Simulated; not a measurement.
# Na4Au: further runs on a relaxed guess, part 2 of 2

The task, for Na4Au: compute bands, density of states and charges, tighten the relaxation and test it by its phonons.

DFT PBE, scalar-relativistic, plane waves, PAW.

### 3 A stricter relaxation, on the response runs' mesh and smearing

input.yaml reads:

```yaml
crystal:
  lattice:
    - [4.9527092821, -3.2075582066, 0.0110044096]
    - [4.9527092821, 3.2075582066, 0.0110044096]
    - [-4.939256189, 0.0, 4.9413789945]
  atoms:
    - { symbol: Na, position: [0.5708701818, 0.0745136045, 0.1442538207] }
    - { symbol: Na, position: [0.4286327611, 0.9252044917, 0.4990845824] }
    - { symbol: Na, position: [0.0747955083, 0.5713672389, 0.5009154176] }
    - { symbol: Na, position: [0.9254863955, 0.4291298182, 0.8557461793] }
    - { symbol: Au, position: [4.77359e-05, 0.9999522641, 0.0] }
basis:
  ecutwfc: 420
kpoints:
  mp_grid: { grid: [8, 8, 8] }
hamiltonian:
  xc: pbe
scf:
  occupations: { method: fermi_dirac, width: 0.15 }
output:
  forces: true
  stress: true
  eigenvalues: true
relax:
  adjacent_minimum: "off"
  f_tol: 0.001
  max_steps: 60
  cell: { stress_tol: 0.01 }
```

Run with:

```bash
> dft run input.yaml --threads 1 --pin off --max-ram 2048MiB --backend cpu --events-out ev --progress --plain --runs-dir out
```

The program printed:

```text
Warning: RAYON_NUM_THREADS=1 ignored (pool sized by the plan → 1); use --threads N
band count auto-derived: 34 (N_el = 55.0; filled up to band 28; 33 by the electrons, moments and atoms)
Engine: dft, x86_64-unknown-linux-gnu
Pseudopotentials: kind: paw
Pseudopotential: Na, paw, valence charge 9, recommended cutoff 420 eV (normal), Na.paw
Pseudopotential: Au, paw, valence charge 19, recommended cutoff 420 eV (normal), Au.paw
Functional definition: PBE
  parameter kappa = 0.804
  parameter beta = 0.06672455060314922
  exchange = pbe_x(kappa = kappa, mu = beta*pi^2/3)
  correlation = pbe_c(beta = beta)
Crystal: 5 atoms, lattice volume = 157.347 Å³
Basis set: ecut = 420 eV, 3071 PW (Γ), exchange–correlation on 80×80×96 points (8 copies of the dense FFT grid, shifted against one another)
Bands: 34, of which v1, the nominal top of the filled ones, is band 28 counted from 1 (27 counted from 0)
Symmetry: 2 space group operations
Space group: C2 (ITA 5), of the structure as read, at distance tolerance 5.4e-5 Å
k-points: 150 of 512 (time reversal used)
Non-local potential: Na, projectors of the file, l = 0: 3, l = 1: 2, l = 2: 1
Non-local potential: Au, projectors of the file, l = 0: 3, l = 1: 2, l = 2: 2, l = 3: 1
PAW form: soft (Blöchl's): semilocal exchange-correlation on the pseudo side does not see the compensation charge
PAW one-centre angular grid: Na, 110 points (default); XC on 64 Gauss nodes
PAW one-centre angular grid: Au, 590 points (default); XC on 64 Gauss nodes
Initial density: superposition of atomic densities (neutral atoms: chi_scale 0, normalization atom), corrected by the library's trained network
Initial wavefunctions: pseudopotential atomic-orbital guess
Functional: x = pbe(κ = 0.804, μ = 0.2195149727645171), c = pbe(β = 0.06672455060314922)
SCF iter   1: F=—  HF=-19095.811779 eV  |F-HF|=—  |Δ(HF+E_count)|=         —  Δρ=1.19e-3  dr2=1.79e-3  ethr=1.77e-3  ⟨swp⟩=6.4  Hψ=19023  notcnv=0  defer=1
preconditioner: auto → LDOS  [metal: Δε(μ)=0.002 eV  Ē_g=5.941 eV  σ=0.150 eV  W_gap=0.00  n_scr=34 (ndim 8)  ℏωp=11.5 eV  f_vac=0.022  D(μ)=1.89/eV (n_scr^D=12)  β→1.0]
SCF iter   2: F=—  HF=-19095.812917 eV  |F-HF|=—  |Δ(HF+E_count)|=   1.14e-3  Δρ=7.36e-4  dr2=1.13e-3  ethr=3.25e-6  ⟨swp⟩=2.0  Hψ=10435  notcnv=0
SCF iter   3: F=—  HF=-19095.812771 eV  |F-HF|=—  |Δ(HF+E_count)|=   1.47e-4  Δρ=4.66e-4  dr2=3.88e-4  ethr=2.05e-6  ⟨swp⟩=2.0  Hψ=9230  notcnv=0
SCF iter   4: F=—  HF=-19095.812695 eV  |F-HF|=—  |Δ(HF+E_count)|=   7.52e-5  Δρ=1.88e-4  dr2=5.47e-5  ethr=7.06e-7  ⟨swp⟩=2.0  Hψ=5921  notcnv=0
SCF iter   5: F=—  HF=-19095.812770 eV  |F-HF|=—  |Δ(HF+E_count)|=   7.43e-5  Δρ=4.98e-5  dr2=4.14e-6  ethr=9.95e-8  ⟨swp⟩=2.5  Hψ=9469  notcnv=0
SCF iter   6: F=-19095.812769 eV  HF=-19095.812769 eV  |F-HF|=2.36e-8  |Δ(HF+E_count)|=   8.02e-7  Δρ=5.95e-6  dr2=9.30e-8  ethr=1.82e-10  ⟨swp⟩=3.5  Hψ=21294  notcnv=0
SCF 1 converged in 6 iterations: F = -19095.812769 eV  dr2 = 9.30e-8
relax step   1: F+E_penalty+E_count = -19095.81276883 eV  Δ(F+E_penalty+E_count) = +0.000e0 eV  max|allowed force component| = 5.437e-3 eV/Å  Δτ_max = 0.0000 Å  P = +0.041 GPa  Ω = 157.347 Å³  (6 SCF iters, dr2 threshold 1.00e-7 eV, accepted)
Crystal: 5 atoms, lattice volume = 157.534 Å³
Initial density: handed on by an earlier stage of this run
Initial wavefunctions: those handed on with the density
iter 1 solved again at ethr=8.86e-8 eV; its pass at ethr=3.10e-3 eV (dr2=4.87e-5 eV) is discarded
SCF iter   1: F=—  HF=-19095.812778 eV  |F-HF|=—  |Δ(HF+E_count)|=         —  Δρ=1.68e-4  dr2=6.20e-5  ethr=8.86e-8  ⟨swp⟩=2.1  Hψ=22018  notcnv=0
preconditioner: auto → LDOS  [metal: Δε(μ)=0.001 eV  Ē_g=5.938 eV  σ=0.150 eV  W_gap=0.00  n_scr=34 (ndim 8)  ℏωp=11.5 eV  f_vac=0.017  D(μ)=1.89/eV (n_scr^D=12)  β→1.0]
SCF iter   2: F=—  HF=-19095.812779 eV  |F-HF|=—  |Δ(HF+E_count)|=   1.15e-6  Δρ=1.49e-4  dr2=4.14e-5  ethr=8.86e-8  ⟨swp⟩=2.0  Hψ=9178  notcnv=0
SCF iter   3: F=—  HF=-19095.812770 eV  |F-HF|=—  |Δ(HF+E_count)|=   9.37e-6  Δρ=4.01e-5  dr2=3.51e-6  ethr=7.52e-8  ⟨swp⟩=2.0  Hψ=9064  notcnv=0
SCF iter   4: F=—  HF=-19095.812838 eV  |F-HF|=—  |Δ(HF+E_count)|=   6.88e-5  Δρ=6.58e-6  dr2=1.18e-7  ethr=6.39e-9  ⟨swp⟩=2.0  Hψ=5977  notcnv=0
SCF iter   5: F=-19095.812838 eV  HF=-19095.812838 eV  |F-HF|=4.15e-9  |Δ(HF+E_count)|=   1.24e-8  Δρ=1.82e-6  dr2=7.39e-9  ethr=1.91e-11  ⟨swp⟩=2.9  Hψ=20253  notcnv=0
SCF 2 converged in 5 iterations: F = -19095.812838 eV  dr2 = 7.39e-9
relax step   2: F+E_penalty+E_count = -19095.81283834 eV  Δ(F+E_penalty+E_count) = -6.951e-5 eV  max|allowed force component| = 3.183e-3 eV/Å  Δτ_max = 0.0021 Å  P = +0.025 GPa  Ω = 157.534 Å³  energy of the carried Pulay correction = -9.572e-6 eV  (5 SCF iters, dr2 threshold 1.05e-8 eV, accepted)
Crystal: 5 atoms, lattice volume = 157.855 Å³
iter 1 solved again at ethr=3.00e-7 eV; its pass at ethr=3.10e-3 eV (dr2=1.65e-4 eV) is discarded
SCF iter   1: F=—  HF=-19095.812877 eV  |F-HF|=—  |Δ(HF+E_count)|=         —  Δρ=3.00e-4  dr2=1.92e-4  ethr=3.00e-7  ⟨swp⟩=2.1  Hψ=22062  notcnv=0
preconditioner: auto → LDOS  [metal: Δε(μ)=0.001 eV  Ē_g=5.935 eV  σ=0.150 eV  W_gap=0.00  n_scr=34 (ndim 8)  ℏωp=11.4 eV  f_vac=0.017  D(μ)=1.90/eV (n_scr^D=12)  β→1.0]
SCF iter   2: F=—  HF=-19095.812855 eV  |F-HF|=—  |Δ(HF+E_count)|=   2.25e-5  Δρ=2.66e-4  dr2=1.31e-4  ethr=3.00e-7  ⟨swp⟩=2.0  Hψ=9146  notcnv=0
SCF iter   3: F=—  HF=-19095.812824 eV  |F-HF|=—  |Δ(HF+E_count)|=   3.07e-5  Δρ=7.14e-5  dr2=1.11e-5  ethr=2.38e-7  ⟨swp⟩=2.0  Hψ=9065  notcnv=0
SCF iter   4: F=—  HF=-19095.812811 eV  |F-HF|=—  |Δ(HF+E_count)|=   1.31e-5  Δρ=1.17e-5  dr2=3.68e-7  ethr=2.02e-8  ⟨swp⟩=2.0  Hψ=5979  notcnv=0
SCF iter   5: F=—  HF=-19095.812886 eV  |F-HF|=—  |Δ(HF+E_count)|=   7.47e-5  Δρ=2.82e-6  dr2=1.23e-8  ethr=6.68e-10  ⟨swp⟩=2.0  Hψ=6263  notcnv=0
SCF iter   6: F=-19095.812886 eV  HF=-19095.812886 eV  |F-HF|=9.09e-11  |Δ(HF+E_count)|=   1.58e-9  Δρ=7.91e-7  dr2=1.22e-9  ethr=9.22e-12  ⟨swp⟩=4.4  Hψ=15380  notcnv=0
SCF 3 converged in 6 iterations: F = -19095.812886 eV  dr2 = 1.22e-9
relax step   3: F+E_penalty+E_count = -19095.81288581 eV  Δ(F+E_penalty+E_count) = -4.747e-5 eV  max|allowed force component| = 6.094e-4 eV/Å  Δτ_max = 0.0035 Å  P = -0.003 GPa  Ω = 157.855 Å³  energy of the carried Pulay correction = -2.596e-5 eV  (6 SCF iters, dr2 threshold 5.07e-9 eV, accepted)
[... 12 lines left out ...]
relax step   4: F+E_penalty+E_count = -19095.81289097 eV  Δ(F+E_penalty+E_count) = -5.162e-6 eV  max|allowed force component| = 6.608e-4 eV/Å  Δτ_max = 0.0012 Å  P = -0.004 GPa  Ω = 157.860 Å³  energy of the carried Pulay correction = -2.617e-5 eV  (8 SCF iters, accepted)
[... 13 lines left out ...]
relax step   5: F+E_penalty+E_count = -19095.81290310 eV  Δ(F+E_penalty+E_count) = -1.213e-5 eV  max|allowed force component| = 6.182e-4 eV/Å  Δτ_max = 0.0050 Å  P = -0.002 GPa  Ω = 157.825 Å³  energy of the carried Pulay correction = -2.441e-5 eV  (9 SCF iters, accepted)
[... 11 lines left out ...]
relax step   6: F+E_penalty+E_count = -19095.81290692 eV  Δ(F+E_penalty+E_count) = -3.821e-6 eV  max|allowed force component| = 1.294e-3 eV/Å  Δτ_max = 0.0028 Å  P = +0.001 GPa  Ω = 157.776 Å³  energy of the carried Pulay correction = -2.189e-5 eV  (8 SCF iters, accepted)
[... 11 lines left out ...]
relax step   7: F+E_penalty+E_count = -19095.81290787 eV  Δ(F+E_penalty+E_count) = -9.493e-7 eV  max|allowed force component| = 3.332e-4 eV/Å  Δτ_max = 0.0017 Å  P = +0.001 GPa  Ω = 157.800 Å³  energy of the carried Pulay correction = -2.314e-5 eV  (7 SCF iters, dr2 threshold 1.05e-10 eV, accepted)
Initial wavefunctions: pseudopotential atomic-orbital guess (no wavefunctions were taken with the density)
iter 1 solved again at ethr=3.41e-8 eV; its pass at ethr=3.10e-3 eV (dr2=1.87e-5 eV) is discarded
SCF iter   1: F=—  HF=-19095.812529 eV  |F-HF|=—  |Δ(HF+E_count)|=         —  Δρ=1.06e-4  dr2=3.79e-7  ethr=3.41e-8  ⟨swp⟩=3.5  Hψ=31386  notcnv=0
preconditioner: auto → LDOS  [metal: Δε(μ)=0.022 eV  Ē_g=5.928 eV  σ=0.150 eV  W_gap=0.04  n_scr=34 (ndim 8)  ℏωp=11.4 eV  f_vac=0.016  D(μ)=1.89/eV (n_scr^D=12)  β→1.0]
SCF iter   2: F=—  HF=-19095.812931 eV  |F-HF|=—  |Δ(HF+E_count)|=   4.02e-4  Δρ=1.61e-6  dr2=5.92e-9  ethr=6.89e-10  ⟨swp⟩=2.0  Hψ=8273  notcnv=0
SCF iter   3: F=—  HF=-19095.812931 eV  |F-HF|=—  |Δ(HF+E_count)|=   1.59e-9  Δρ=1.29e-6  dr2=3.29e-9  ethr=1.08e-11  ⟨swp⟩=2.0  Hψ=9161  notcnv=0
SCF iter   4: F=—  HF=-19095.812931 eV  |F-HF|=—  |Δ(HF+E_count)|=  7.93e-10  Δρ=7.09e-7  dr2=9.63e-10  ethr=5.99e-12  ⟨swp⟩=2.0  Hψ=9129  notcnv=0
SCF iter   5: F=—  HF=-19095.812931 eV  |F-HF|=—  |Δ(HF+E_count)|=  7.28e-11  Δρ=3.20e-7  dr2=1.56e-10  ethr=1.75e-12  ⟨swp⟩=2.0  Hψ=5883  notcnv=0
SCF iter   6: F=—  HF=-19095.812931 eV  |F-HF|=—  |Δ(HF+E_count)|=    0.00e0  Δρ=7.90e-8  dr2=1.27e-11  ethr=1.00e-12  ⟨swp⟩=1.0  Hψ=5100  notcnv=0
SCF iter   7: F=-19095.812931 eV  HF=-19095.812931 eV  |F-HF|=7.28e-12  |Δ(HF+E_count)|=  1.46e-11  Δρ=1.24e-8  dr2=3.05e-13  ethr=1.00e-12  ⟨swp⟩=5.1  Hψ=19609  notcnv=0
SCF 8 converged in 7 iterations: F = -19095.812931 eV  dr2 = 3.05e-13
relax step   8: F+E_penalty+E_count = -19095.81293093 eV  Δ(F+E_penalty+E_count) = -2.306e-5 eV  max|allowed force component| = 3.327e-4 eV/Å  Δτ_max = 0.0000 Å  P = +0.001 GPa  Ω = 157.800 Å³  stress off target by 1.42e-3 GPa  SCF on the basis re-selected at this cell (its energy is not comparable with the rows above)  (7 SCF iters)
basis re-selected at this cell: Δ(F+E_penalty+E_count) = -2.306e-5 eV, ΔP = -0.000 GPa vs the last step (what re-selecting the basis moved, of the pressure what is left beyond the Pulay correction that the steps carried, after the strain that the cell walked since its last selection, with what the two solves' SCF thresholds leave and, on support functions, any second-order correction that the steps lacked; it is no measure of the basis error at this ecutwfc). This SCF's stress stands 1.42e-3 GPa from its target on what of the cell is left free (relax.cell.stress_tol is 1.00e-2 GPa) and its largest allowed force component is 3.33e-4 eV/Å (relax.f_tol is 1.00e-3 eV/Å): within both
SCF converged after 7 iterations
Free energy (F): -19095.812931 eV
Harris-Foulkes:  -19095.812931 eV  (|F-HF|=7.28e-12)
Internal energy: -19095.673818 eV  (E = F + TS)
E sigma→0 (E₀):  -19095.743375 eV
Entropy (-TS):   -0.139113 eV (-27.823 meV/atom)
Fermi energy:    3.760871 eV
--- Per-component energies (eV) ---
  E_band       = -1404.120648
  E_kinetic    = 1088.435655
  E_local      = -9066.342079  (includes V_loc(G=0)·N_el)
  E_nonlocal   = 533.140460
  E_hartree    = 3518.230873
  E_xc         = -382.681254
  E_vxc        = -473.740557  (∫ρ·V_xc dr)
  E_paw        = -10759.331338  (= ΣΔE_a)
  E_vpaw       = -522.077169  (= ΣTr[D̂ρ^β])
  E_aug_tail   = 0.001275  (compensation charges beyond the density's cutoff)
  E_ewald      = -4027.127411
  E_smearing   = -0.139113  (= −TS)
  E_closure    = 0.000000  (closes the sum)
  Σ components = -19095.812931   (vs F -19095.812931, Δ=0.00e0)
--- Forces (eV/Å), atoms counted from 1 ---
  atom   1  Na    -0.00001897    -0.00000998     0.00033271
  atom   2  Na    -0.00014126     0.00001679     0.00002336
  atom   3  Na     0.00014126     0.00001679    -0.00002336
  atom   4  Na     0.00001897    -0.00000998    -0.00033271
  atom   5  Au     0.00000000    -0.00001357     0.00000000
  max |Σ_I F_I| component: 4.94e-8 eV/Å
--- Stress (GPa, compression-positive) ---
        0.001282       0.000000      -0.000238
        0.000000      -0.000610       0.000000
       -0.000238       0.000000       0.000998
  P = ⅓ Tr σ = 0.0006 GPa (0.006 kbar)
--- Band table (eV; the first three rows and the last of 150) ---
  k-point 0: bands = ["-101.3958", "-52.8401", "-52.8401", "-52.8140", "-48.9672", "-48.9651", "-48.9640", "-48.9639", "-20.9240", "-20.9159", "-20.9158", "-20.9050", "-20.8982", "-20.8963", "-20.8963", "-20.8926", "-20.8594", "-20.8593", "-20.8537", "-20.8448", "-0.7875", "-0.0783", "-0.0355", "-0.0355", "0.0200", "0.0859", "4.3457", "5.4827", "5.4832", "6.0095", "6.7432", "6.8916", "6.8916", "7.0668"]
  k-point 1: bands = ["-101.3958", "-52.8401", "-52.8401", "-52.8140", "-48.9671", "-48.9651", "-48.9640", "-48.9640", "-20.9231", "-20.9158", "-20.9158", "-20.9064", "-20.8987", "-20.8960", "-20.8953", "-20.8919", "-20.8602", "-20.8597", "-20.8534", "-20.8452", "-0.7055", "-0.0752", "-0.0382", "-0.0261", "0.0184", "0.0831", "3.8396", "5.4169", "5.6494", "5.8305", "6.5063", "6.6040", "6.7638", "7.6912"]
  k-point 2: bands = ["-101.3958", "-52.8401", "-52.8401", "-52.8140", "-48.9668", "-48.9652", "-48.9642", "-48.9640", "-20.9205", "-20.9158", "-20.9156", "-20.9088", "-20.8996", "-20.8951", "-20.8947", "-20.8908", "-20.8618", "-20.8606", "-20.8526", "-20.8463", "-0.4803", "-0.0602", "-0.0447", "-0.0033", "0.0149", "0.0772", "2.9893", "5.2343", "5.4088", "5.4857", "6.4666", "6.6623", "6.9278", "8.4926"]
  k-point 149: bands = ["-101.3958", "-52.8401", "-52.8401", "-52.8141", "-48.9661", "-48.9655", "-48.9647", "-48.9639", "-20.9159", "-20.9151", "-20.9150", "-20.9110", "-20.9003", "-20.8981", "-20.8939", "-20.8896", "-20.8631", "-20.8620", "-20.8498", "-20.8495", "-0.1700", "-0.0543", "0.0082", "0.0318", "0.0594", "0.1653", "1.8863", "4.9940", "5.0526", "5.1181", "6.2870", "7.2346", "7.8383", "8.3007"]
--- Relaxed structure (7 steps of the walk, 7 accepted, 1 SCFs on fresh bases) ---
  F+E_penalty+E_count = -19095.81293093 eV   max|allowed force component| = 3.327e-4 eV/Å   (the final SCF, on the basis selected at the relaxed cell)
  cell:  # Å, volume = 157.8002 Å³
    - [4.960880543974947, -3.2059313609018774, -0.0009139104979226514]
    - [4.960880543974947, 3.2059313609018774, -0.0009139104979226549]
    - [-4.9593418145052155, -2.5083187455205547e-18, 4.961859103409217]
  atoms:
    - { symbol: Na, position: [0.5721891294473942, 0.07236965312312149, 0.144508106150332] }
    - { symbol: Na, position: [0.4277327301492469, 0.9276834620628833, 0.49994542518245816] }
    - { symbol: Na, position: [0.07231653793711681, 0.5722672698507534, 0.5000545748175419] }
    - { symbol: Na, position: [0.9276303468768785, 0.4278108705526058, 0.8554918938496678] }
    - { symbol: Au, position: [-3.616181063583806e-5, 1.000036161810636, 3.5236570605778894e-19] }
```

Wall time 4.6 min (1 thread of Intel Xeon 6975P-C (Granite Rapids), shared host); peak memory 0.86 GiB.

The steps of the relaxation:

```csv
step,E - E(step 1) (eV/cell),largest force component (eV/Å),pressure (GPa),volume (Å³)
1,0.0000,0.0054,0.04,157.35
2,-0.0001,0.0032,0.03,157.53
3,-0.0001,0.0006,0.00,157.86
4,-0.0001,0.0007,0.00,157.86
5,-0.0001,0.0006,0.00,157.82
6,-0.0001,0.0013,0.00,157.78
7,-0.0001,0.0003,0.00,157.80
8,-0.0002,0.0003,0.00,157.80
```

Step 1 is the start. Step 8 repeats the geometry before it on a plane-wave basis chosen anew for that cell, so its energy need not be comparable with the rows above.

Lengths and angles in the start's conventional setting:

|  | before | after | change |
| --- | --- | --- | --- |
| a (Å) | 6.415 | 6.412 | -0.1 % |
| b (Å) | 6.987 | 7.015 | +0.4 % |
| c (Å) | 7.021 | 7.016 | -0.1 % |
| volume (Å³/atom) | 31.47 | 31.56 | +0.3 % |
| shortest distance (Å) | 3.035 | 3.039 | +0.1 % |
| space group (0.01 Å) | I222 | I422 | changed |

### 4 Linear response at Γ

input.yaml reads:

```yaml
crystal:
  lattice:
    - [4.960880544, -3.2059313609, -0.0009139105]
    - [4.960880544, 3.2059313609, -0.0009139105]
    - [-4.9593418145, 0.0, 4.9618591034]
  atoms:
    - { symbol: Na, position: [0.5721891294, 0.0723696531, 0.1445081062] }
    - { symbol: Na, position: [0.4277327301, 0.9276834621, 0.4999454252] }
    - { symbol: Na, position: [0.0723165379, 0.5722672699, 0.5000545748] }
    - { symbol: Na, position: [0.9276303469, 0.4278108706, 0.8554918938] }
    - { symbol: Au, position: [-3.61618e-05, 1.0000361618, 0.0] }
basis:
  ecutwfc: 420
kpoints:
  mp_grid: { grid: [8, 8, 8] }
hamiltonian:
  xc: pbe
scf:
  occupations: { method: fermi_dirac, width: 0.15 }
output:
  eigenvalues: true
phonons:
  method: dfpt
  eigenvectors: true
```

Run with:

```bash
> dft run input.yaml --threads 1 --pin off --max-ram 2048MiB --backend cpu --events-out ev --progress --plain --runs-dir out
```

The program printed:

```text
Warning: RAYON_NUM_THREADS=1 ignored (pool sized by the plan → 1); use --threads N
band count auto-derived: 34 (N_el = 55.0; filled up to band 28; 33 by the electrons, moments and atoms)
Engine: dft, x86_64-unknown-linux-gnu
Pseudopotentials: kind: paw
Pseudopotential: Na, paw, valence charge 9, recommended cutoff 420 eV (normal), Na.paw
Pseudopotential: Au, paw, valence charge 19, recommended cutoff 420 eV (normal), Au.paw
Functional definition: PBE
  parameter kappa = 0.804
  parameter beta = 0.06672455060314922
  exchange = pbe_x(kappa = kappa, mu = beta*pi^2/3)
  correlation = pbe_c(beta = beta)
Crystal: 5 atoms, lattice volume = 157.800 Å³
Basis set: ecut = 420 eV, 3071 PW (Γ), exchange–correlation on 80×80×96 points (8 copies of the dense FFT grid, shifted against one another)
Bands: 34, of which v1, the nominal top of the filled ones, is band 28 counted from 1 (27 counted from 0)
Symmetry: 2 space group operations
k-points: 260 of 512 (irreducible under 1 space group operation, time reversal used)
Non-local potential: Na, projectors of the file, l = 0: 3, l = 1: 2, l = 2: 1
Non-local potential: Au, projectors of the file, l = 0: 3, l = 1: 2, l = 2: 2, l = 3: 1
PAW form: soft (Blöchl's): semilocal exchange-correlation on the pseudo side does not see the compensation charge
PAW one-centre angular grid: Na, 110 points (default); XC on 64 Gauss nodes
PAW one-centre angular grid: Au, 590 points (default); XC on 64 Gauss nodes
Initial density: superposition of atomic densities (neutral atoms: chi_scale 0, normalization atom), corrected by the library's trained network
Initial wavefunctions: pseudopotential atomic-orbital guess
Functional: x = pbe(κ = 0.804, μ = 0.2195149727645171), c = pbe(β = 0.06672455060314922)
SCF iter   1: F=—  HF=-19095.811977 eV  |F-HF|=—  |Δ(HF+E_count)|=         —  Δρ=1.20e-3  dr2=1.85e-3  ethr=1.77e-3  ⟨swp⟩=6.4  Hψ=33025  notcnv=0  defer=1
preconditioner: auto → LDOS  [metal: Δε(μ)=0.007 eV  Ē_g=5.932 eV  σ=0.150 eV  W_gap=0.01  n_scr=34 (ndim 8)  ℏωp=11.4 eV  f_vac=0.022  D(μ)=1.90/eV (n_scr^D=12)  β→1.0]
SCF iter   2: F=—  HF=-19095.813091 eV  |F-HF|=—  |Δ(HF+E_count)|=   1.11e-3  Δρ=7.35e-4  dr2=1.13e-3  ethr=3.36e-6  ⟨swp⟩=2.1  Hψ=18089  notcnv=0
SCF iter   3: F=—  HF=-19095.812946 eV  |F-HF|=—  |Δ(HF+E_count)|=   1.45e-4  Δρ=4.79e-4  dr2=4.11e-4  ethr=2.06e-6  ⟨swp⟩=2.0  Hψ=16016  notcnv=0
SCF iter   4: F=—  HF=-19095.812866 eV  |F-HF|=—  |Δ(HF+E_count)|=   8.05e-5  Δρ=1.93e-4  dr2=5.80e-5  ethr=7.47e-7  ⟨swp⟩=2.0  Hψ=10271  notcnv=0
SCF iter   5: F=—  HF=-19095.812854 eV  |F-HF|=—  |Δ(HF+E_count)|=   1.18e-5  Δρ=5.06e-5  dr2=4.29e-6  ethr=1.05e-7  ⟨swp⟩=2.7  Hψ=17388  notcnv=0
SCF iter   6: F=—  HF=-19095.812931 eV  |F-HF|=—  |Δ(HF+E_count)|=   7.72e-5  Δρ=6.00e-6  dr2=9.44e-8  ethr=7.80e-9  ⟨swp⟩=2.5  Hψ=16237  notcnv=0
SCF iter   7: F=—  HF=-19095.812931 eV  |F-HF|=—  |Δ(HF+E_count)|=   7.50e-9  Δρ=1.59e-6  dr2=5.82e-9  ethr=1.72e-10  ⟨swp⟩=2.0  Hψ=10914  notcnv=0
SCF iter   8: F=—  HF=-19095.812931 eV  |F-HF|=—  |Δ(HF+E_count)|=  2.55e-10  Δρ=3.21e-7  dr2=1.87e-10  ethr=1.06e-11  ⟨swp⟩=2.0  Hψ=11524  notcnv=0
SCF iter   9: F=—  HF=-19095.812931 eV  |F-HF|=—  |Δ(HF+E_count)|=  9.46e-11  Δρ=9.00e-8  dr2=1.89e-11  ethr=1.00e-12  ⟨swp⟩=2.0  Hψ=10842  notcnv=0
SCF iter  10: F=-19095.812931 eV  HF=-19095.812931 eV  |F-HF|=7.28e-12  |Δ(HF+E_count)|=    0.00e0  Δρ=4.08e-8  dr2=4.22e-12  ethr=1.00e-12  ⟨swp⟩=5.2  Hψ=36189  notcnv=0
SCF 1 converged in 10 iterations: F = -19095.812931 eV  dr2 = 4.22e-12
DFPT response loops at Γ: preconditioner auto → Kerker (q_TF=auto, 2.289 Å⁻¹) (partly filled bands, converged f_vac=0.017); β = 1.00, the filter's whole step (`scf.mixing.beta` (0.50) is not read by the response loops under this deck's `scf.mixing.preconditioner`; to damp them name `kerker` or `kerker_dos`, under which they read `scf.mixing.beta`, and type it under 1.00, their step now; both keys bind the ground state too); Broyden in place of MSR1
the run's response loops start from zero, take more passes and end by a threshold: the memory limit or budget leaves too little room for the subspace of the ground state's own states beside the solves, or none could be made (phonons.method)
```

Run time: 5.1 min. Hardware: 1 thread of Intel Xeon 6975P-C (Granite Rapids), shared host.

The run hit its time limit, so its numbers aren't used.

### 5 Results

The summary covers parts 1 to 2.

| quantity | value |
| --- | --- |
| gap | none (metal) |
| states at the Fermi level | 1.85 per eV per cell |
| Bader charges | Na +0.55, Au -2.19 e |

In words: It comes out metallic. Of the projected weight within 0.25 eV of the Fermi level, the largest part is Na 3s (89 %). The projections leave out shells that the potentials don't hold, such as empty d states. Charge transfer between the atoms is strong (Bader charges up to 2.2 e). Spin-orbit coupling is left out, which matters for the bands of Au.
